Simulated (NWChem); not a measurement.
Molecule: CH3Cl2Sb; SMILES [Cl][Sb]([Cl])[CH3]

Results from NWChem. def2 effective core potentials on Sb; no spin-orbit coupling. Each level has its own optimisation; frequencies are unscaled.

| level | r Cl–Sb (Å) | r C–Sb (Å) | r C–H (Å) | highest harmonic frequency (cm⁻¹) | lowest (cm⁻¹) | zero-point energy (kcal/mol) |
|---|---|---|---|---|---|---|
| Hartree-Fock/STO-3G (all-electron, non-relativistic) | 2.359 | 2.120 | 1.082 | 3765 | 105 | 29.4 |
| B3LYP/3-21G (all-electron, non-relativistic) | 2.491 | 2.180 | 1.094 | 3165 | 103 | 24.4 |
| PBE0/def2-SVP (core potentials) | 2.379 | 2.155 | 1.099 | 3207 | 108 | 24.1 |
